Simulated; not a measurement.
# BaZnF2: from a guess to a relaxed structure

Aim: relax a trial structure of BaZnF2 and see where it ends.

Program: an electronic-structure code. Level of theory: DFT PBE, scalar-relativistic, plane waves, PAW. These are calculated values, not measurements.

## 1. The system as given

It takes space group Cmmm (No. 65, orthorhombic). Conventional cell: a = 5.069 Å, b = 5.865 Å, c = 5.392 Å, α = 90.00°, β = 90.00°, γ = 90.00°. Ba (site symmetry mmm) is surrounded by 4 F at 1.94 Å. Zn (site symmetry mmm) has 2 Ba at 2.70 Å as nearest neighbours. F (site symmetry 2/m) is surrounded by 2 Ba at 1.94 Å.

As a file:

```xyz
4
Lattice="2.5345 -2.9324 0.0000 2.5345 2.9324 0.0000 0.0000 0.0000 5.3919" Properties=species:S:1:pos:R:3 pbc="T T T"
Ba    2.5345    0.0000    2.6959
Zn    2.5345    0.0000    0.0000
F     1.2672    1.4662    2.6959
F     1.2672   -1.4662    2.6959
```

The cell is invented: random cell by space group and Wyckoff sites (Cmmm, No. 65). Lengths come from tabulated atomic sizes and are only a guess.

## 2. A first look at the guess

input.yaml

```yaml
crystal:
  lattice:
    - [2.53446779, -2.93236862, 0.0]
    - [2.53446779, 2.93236862, 0.0]
    - [0.0, 0.0, 5.39185814]
  atoms:
    - { symbol: Ba, position: [0.5, 0.5, 0.5] }
    - { symbol: Zn, position: [0.5, 0.5, 0.0] }
    - { symbol: F, position: [0.0, 0.5, 0.5] }
    - { symbol: F, position: [0.5, 0.0, 0.5] }
basis:
  ecutwfc: 420
kpoints:
  mp_grid: { grid: [4, 4, 4] }
hamiltonian:
  xc: pbe
scf:
  occupations: { method: gaussian, width: 0.1 }
  lower_state_search: "off"
output:
  forces: true
  stress: true
  eigenvalues: true
```

On the command line:

```bash
$ dft run input.yaml --threads 1 --pin off --max-ram 2560MiB --backend cpu --events-out ev --progress --plain --runs-dir out
```

Log, shortened:

```text
Warning: RAYON_NUM_THREADS=1 ignored (pool sized by the plan → 1); use --threads N
[...]
Pseudopotentials: kind: paw
Pseudopotential: Ba, paw, valence charge 10, recommended cutoff 420 eV (normal), Ba.paw
Pseudopotential: Zn, paw, valence charge 12, recommended cutoff 420 eV (normal), Zn.paw
Pseudopotential: F, paw, valence charge 7, recommended cutoff 420 eV (normal), F.paw
Functional definition: PBE
[...]
Crystal: 4 atoms, lattice volume = 80.145 Å³
Basis set: ecut = 420 eV, 1579 PW (Γ), exchange–correlation on 54×54×80 points (8 copies of the dense FFT grid, shifted against one another)
Bands: 22, of which v1, the nominal top of the filled ones, is band 18 counted from 1 (17 counted from 0)
Symmetry: 8 space group operations
[...]
SCF converged after 9 iterations
Free energy (F): -10879.131437 eV
[...]
E sigma→0 (E₀):  -10879.127034 eV
Entropy (-TS):   -0.008806 eV (-2.202 meV/atom)
Fermi energy:    7.369587 eV
[...]
--- Forces (eV/Å), atoms counted from 1 ---
  atom   1  Ba     0.00000000     0.00000000     0.00000000
  atom   2  Zn    -0.00000000     0.00000000     0.00000000
  atom   3  F      0.00000000    -0.00000000     0.00000000
  atom   4  F      0.00000000     0.00000000     0.00000000
[...]
--- Stress (GPa, compression-positive) ---
       71.464086       0.000000       0.000000
        0.000000      94.807086       0.000000
        0.000000       0.000000      20.943785
  P = ⅓ Tr σ = 62.4050 GPa (624.050 kbar)
--- Band table (eV; the first three rows and the last of 21) ---
[... band rows left out ...]
[...]
```

It took 3.1 s on 1 thread of Arm Neoverse V1, shared host; peak memory 0.35 GiB.

From the probe: pressure 62.4 GPa, largest force 0.00 eV/Å, gap on this mesh none (metal). A cheap, loose relaxation comes first.

## 3. Spin check on a coarse mesh

input.yaml, as its differences from that of step 2:

```diff
@@ -8,4 +8,4 @@
     - { symbol: Zn, position: [0.5, 0.5, 0.0] }
-    - { symbol: F, position: [0.0, 0.5, 0.5] }
-    - { symbol: F, position: [0.5, 0.0, 0.5] }
+    - { symbol: F, position: [0.0, 0.5, 0.5], spin: 1.0 }
+    - { symbol: F, position: [0.5, 0.0, 0.5], spin: 1.0 }
 basis:
@@ -23 +23,4 @@
   eigenvalues: true
+  populations: true
+magnetization:
+  spin_polarized: true
```

On the command line:

```bash
$ dft run input.yaml --threads 1 --pin off --max-ram 2560MiB --backend cpu --events-out ev --progress --plain --runs-dir out
```

Log, shortened:

```text
[...]
SCF converged after 22 iterations
Magnetization: -0.0000 μB (18.0000 up, 18.0000 down)
Absolute magnetization: 0.0001 μB (∫|ρ↑−ρ↓|, with the PAW one-centre terms)
Spin contamination: 0.0000 ħ² per cell (⟨S²⟩ above its minimum at these occupations)
[...]
        0.000000      94.808364       0.000000
        0.000000       0.000000      20.944051
  P = ⅓ Tr σ = 62.4060 GPa (624.060 kbar)
--- Band table (eV; the first three rows and the last of 42) ---
[... band rows left out ...]
[...]
--- Löwdin populations: 4 sites ---
  site symbol       q [e]    m [muB]
     0     Ba      8.1746     0.0000
     1     Zn     11.6825     0.0000
     2      F      7.7352     0.0000
     3      F      7.7352     0.0000
  spilling = 0.018686 (of n_electrons = 36.000000)
```

Run time: 14 s. Hardware: 1 thread of Arm Neoverse V1, shared host; peak memory 0.38 GiB.

Site by site:

| atom | Löwdin electrons |
| --- | --- |
| Ba1 | 8.17 |
| Zn2 | 11.68 |
| F3 | 7.74 |
| F4 | 7.74 |

The Löwdin counts miss 0.67 of the 36 electrons, which the atomic orbitals do not span, so they are no charges.

The same cell is solved with trial moments on F. The largest site moment that stays is 0.00 μB and the cell's total 0.00 μB. The workflow keeps spin only above 0.25 μB on a site, so the next run goes without spin.

(Continued in part 2 of 4.)
